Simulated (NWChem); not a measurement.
# Total energies of cyclopentadiene (C5H6)

```
C
H 1 1.1074
H 1 1.1074 2 105.55
C 1 1.5048 2 112.02 3 -122.16
C 4 1.3529 1 109.05 2 -120.80
H 4 1.0910 5 126.77 1 180.00
H 5 1.0919 4 126.18 6 0.00
C 5 1.4700 7 124.58 4 180.00
C 8 1.3529 5 109.25 7 180.00
H 9 1.0910 8 126.77 5 180.00
H 8 1.0919 9 126.18 10 0.00
```
Charge 0, spin multiplicity 1.

The numbers come from NWChem runs, not from measurements. All single points use one geometry, from B3LYP/def2-SVP, a minimum by its harmonic frequencies. It is one conformer; others weren't searched.

Basis set: cc-pVDZ (100 functions).

| method | total energy (Ha) | relative cost |
|---|---|---|
| RHF | -192.80747 | 1 |
| MP2 | -193.47283 | under 3 |
| B2PLYP | -193.89027 | 3 |
| PBE | -193.85012 | under 3 |
| B3LYP | -194.11281 | under 3 |
| BP86 | -194.10662 | under 3 |

Total energies of different functionals aren't comparable as a measure of quality: only differences taken within one method are. Costs are rough ratios of processor time within this set of runs, SCF included, with RHF as 1.

The correlated methods keep 5 core orbitals frozen. B3LYP has NWChem's definition, with VWN1-RPA local correlation.
